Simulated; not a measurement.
# Al12Zn12N12O12 interface cell: levels of theory, part 2 of 2

Aim: for Al12Zn12N12O12 interface cell, compare levels of theory; the runs are relaxing cell and atoms and single point.

DFT PBEsol, scalar-relativistic, plane waves, PAW, and further levels as typed in the inputs. Earlier steps stand in the parts before.

## Step 3: Single point: PBE

It takes the final geometry of step 2.

Input file input.yaml:

```yaml
crystal:
  lattice:
    - [3.11, 0.0, 0.0]
    - [0.0, 4.98, 0.0]
    - [0.0, 0.0, 33.7160588621]
  atoms:
    - { symbol: Al, position: [0.0, -0.0062651595, 0.00939758] }
    - { symbol: "N", position: [0.0, 0.367667078, 0.0107542356] }
    - { symbol: Al, position: [0.5, 0.4882673171, 0.0358427268] }
    - { symbol: "N", position: [0.5, 0.8694742037, 0.0349393507] }
    - { symbol: Al, position: [0.5, -0.0113535471, 0.0887036648] }
    - { symbol: "N", position: [0.5, 0.3701569239, 0.0892645242] }
    - { symbol: Al, position: [0.0, 0.4877913423, 0.115718135] }
    - { symbol: "N", position: [0.0, 0.8700689261, 0.1153288757] }
    - { symbol: Al, position: [0.0, -0.0118480457, 0.1687535613] }
    - { symbol: "N", position: [0.0, 0.3701046306, 0.169027612] }
    - { symbol: Al, position: [0.5, 0.4880293484, 0.1956652114] }
    - { symbol: "N", position: [0.5, 0.8701058457, 0.1954433963] }
    - { symbol: Al, position: [0.5, -0.0119706516, 0.248779233] }
    - { symbol: "N", position: [0.5, 0.3701058457, 0.2490010481] }
    - { symbol: Al, position: [0.0, 0.4881519543, 0.2756908832] }
    - { symbol: "N", position: [0.0, 0.8701046306, 0.2754168325] }
    - { symbol: Al, position: [0.0, -0.0122086577, 0.3287263094] }
    - { symbol: "N", position: [0.0, 0.3700689261, 0.3291155687] }
    - { symbol: Al, position: [0.5, 0.4886464529, 0.3557407796] }
    - { symbol: "N", position: [0.5, 0.8701569239, 0.3551799203] }
    - { symbol: Al, position: [0.5, -0.0117326829, 0.4086017176] }
    - { symbol: "N", position: [0.5, 0.3694742037, 0.4095050937] }
    - { symbol: Al, position: [0.0, 0.4937348405, 0.4350468645] }
    - { symbol: "N", position: [0.0, 0.867667078, 0.4336902089] }
    - { symbol: Zn, position: [0.0, -0.0096485104, 0.4882146265] }
    - { symbol: O, position: [0.0, 0.3963088105, 0.4872696062] }
    - { symbol: Zn, position: [0.5, 0.5047137554, 0.5198298993] }
    - { symbol: O, position: [0.5, 0.8992109547, 0.5215322882] }
    - { symbol: Zn, position: [0.5, 0.0042591329, 0.5766943592] }
    - { symbol: O, position: [0.5, 0.39935147, 0.5751865492] }
    - { symbol: Zn, position: [0.0, 0.5051224515, 0.60684282] }
    - { symbol: O, position: [0.0, 0.8992745863, 0.6081473734] }
    - { symbol: Zn, position: [0.0, 0.005107178, 0.6636159044] }
    - { symbol: O, position: [0.0, 0.3995558341, 0.6624299897] }
    - { symbol: Zn, position: [0.5, 0.5051099865, 0.6938924722] }
    - { symbol: O, position: [0.5, 0.899435487, 0.6949962889] }
    - { symbol: Zn, position: [0.5, 0.0051099865, 0.7505519723] }
    - { symbol: O, position: [0.5, 0.399435487, 0.7494481555] }
    - { symbol: Zn, position: [0.0, 0.505107178, 0.7808285401] }
    - { symbol: O, position: [0.0, 0.8995558341, 0.7820144547] }
    - { symbol: Zn, position: [0.0, 0.0051224515, 0.8376016244] }
    - { symbol: O, position: [0.0, 0.3992745863, 0.8362970711] }
    - { symbol: Zn, position: [0.5, 0.5042591329, 0.8677500853] }
    - { symbol: O, position: [0.5, 0.89935147, 0.8692578952] }
    - { symbol: Zn, position: [0.5, 0.0047137554, 0.9246145452] }
    - { symbol: O, position: [0.5, 0.3992109547, 0.9229121562] }
    - { symbol: Zn, position: [0.0, 0.4903514896, 0.9562298179] }
    - { symbol: O, position: [0.0, 0.8963088105, 0.9571748382] }
scf:
  occupations: { method: gaussian, width: 0.02 }
  n_extra_bands: 4
output:
  eigenvalues: true
kpoints:
  mp_grid: { grid: [6, 4, 1] }
hamiltonian:
  xc: pbe
```

Run with:

```sh
dft run input.yaml --threads 4 --pin off --max-ram 11776MiB --backend cpu --events-out ev --progress --plain --runs-dir out
```

Output, cut to the lines that bear on the results:

```text
Warning: RAYON_NUM_THREADS=4 ignored (pool sized by the plan → 4); use --threads N
scf.n_extra_bands = 4 over 156 filled bands (N_el = 312.0): the run solves 160 bands
[...]
Pseudopotentials: kind: paw
Pseudopotential: Al, paw, valence charge 3, recommended cutoff 420 eV (normal), Al.paw
Pseudopotential: N, paw, valence charge 5, recommended cutoff 420 eV (normal), N.paw
Pseudopotential: Zn, paw, valence charge 12, recommended cutoff 420 eV (normal), Zn.paw
Pseudopotential: O, paw, valence charge 6, recommended cutoff 420 eV (normal), O.paw
Functional definition: PBE
[...]
Crystal: 48 atoms, lattice volume = 522.188 Å³
Basis set: ecut = 420 eV, 10251 PW (Γ)
Bands: 160, of which v1, the nominal top of the filled ones, is band 156 counted from 1 (155 counted from 0)
Symmetry: 4 space group operations
Space group: Pmc21 (ITA 26), of the structure as read, at distance tolerance 8.1e-5 Å
k-points: 12 of 24 (time reversal used)
[...]
SCF iter   1: F=—  HF=-57732.345262 eV  |F-HF|=—  |Δ(HF+E_count)|=         —  Δρ=1.26e-3  dr2=1.32e-2  ethr=1.77e-3  ⟨swp⟩=7.0  Hψ=9587  notcnv=0
[...]
SCF iter   9: F=-57732.343173 eV  HF=-57732.343173 eV  |F-HF|=1.30e-8  |Δ(HF+E_count)|=   1.23e-7  Δρ=2.71e-6  dr2=3.75e-8  ethr=3.21e-11  ⟨swp⟩=4.2  Hψ=5767  notcnv=0
[...]
SCF converged after 9 iterations
Free energy (F): -57732.343173 eV
[...]
E sigma→0 (E₀):  -57732.343173 eV
Fermi energy:    8.219897 eV
[...]
--- Band table (eV; the first three rows and the last of 12) ---
[...]
```

It took 40 s on 4 threads of Intel Xeon at 2.70GHz, shared host; peak memory 2.2 GiB.

## Step 4: Single point: r2SCAN

It takes the final geometry of step 2.

Edit input.yaml of step 3 so:

```diff
@@ -62,2 +62,2 @@
 hamiltonian:
-  xc: pbe
+  xc: r2scan
```

Run with:

```sh
dft run input.yaml --threads 4 --pin off --max-ram 11776MiB --backend cpu --events-out ev --progress --plain --runs-dir out
```

Output, cut to the lines that bear on the results:

```text
Warning: RAYON_NUM_THREADS=4 ignored (pool sized by the plan → 4); use --threads N
scf.n_extra_bands = 4 over 156 filled bands (N_el = 312.0): the run solves 160 bands
[...]
[... 1 set-up line as earlier in the session ...]
Pseudopotential: Al, paw, valence charge 3, recommended cutoff 500 eV (meta_gga), Al.paw
Pseudopotential: N, paw, valence charge 5, recommended cutoff 500 eV (meta_gga), N.paw
Pseudopotential: Zn, paw, valence charge 12, recommended cutoff 500 eV (meta_gga), Zn.paw
Pseudopotential: O, paw, valence charge 6, recommended cutoff 500 eV (meta_gga), O.paw
Functional definition: r2SCAN
[...]
Crystal: 48 atoms, lattice volume = 522.188 Å³
Basis set: ecut = 500 eV, 13291 PW (Γ), exchange–correlation on 96×160×1000 points (64 copies of the dense FFT grid, shifted against one another)
Bands: 160, of which v1, the nominal top of the filled ones, is band 156 counted from 1 (155 counted from 0)
[... 2 set-up lines as earlier in the session ...]
k-points: 12 of 24 (time reversal used)
[...]
SCF iter   1: F=—  HF=-57879.764738 eV  |F-HF|=—  |Δ(HF+E_count)|=         —  Δρ=1.57e-2  dr2=6.95e-1  dr2_τ=2.53e0  ethr=1.77e-3  ⟨swp⟩=7.2  Hψ=9585  notcnv=0
[...]
SCF iter  11: F=-57880.759205 eV  HF=-57880.759205 eV  |F-HF|=1.65e-8  |Δ(HF+E_count)|=   1.47e-8  Δρ=2.55e-6  dr2=2.23e-8  dr2_τ=1.39e-9  ethr=3.21e-11  ⟨swp⟩=4.3  Hψ=6311  notcnv=0
[...]
SCF converged after 11 iterations
Free energy (F): -57880.759205 eV
[...]
E sigma→0 (E₀):  -57880.759205 eV
Fermi energy:    8.105471 eV
[...]
--- Band table (eV; the first three rows and the last of 12) ---
[...]
```

Run time: 69 s. Hardware: 4 threads of Intel Xeon at 2.70GHz, shared host; peak memory 3.4 GiB.

## Step 5: The runs side by side

What follows sums up all 2 parts.

| step | level | energy (eV) | gap on the mesh (eV) | time |
| --- | --- | --- | --- | --- |
| 2 | PBEsol | -56976.897 | 1.13 | 8 min |
| 3 | PBE | -57732.343 | 1.22 | 40 s |
| 4 | r2SCAN | -57880.759 | 1.57 | 69 s |

Totals of different systems or levels have different zeros; only balanced differences at one level mean anything.

What this shows: The gap on the mesh runs from 1.13 eV with PBEsol to 1.57 eV with r2SCAN.

These are semilocal Kohn-Sham gaps, which aren't the measured quantity. Such gaps usually fall short of the measured ones.
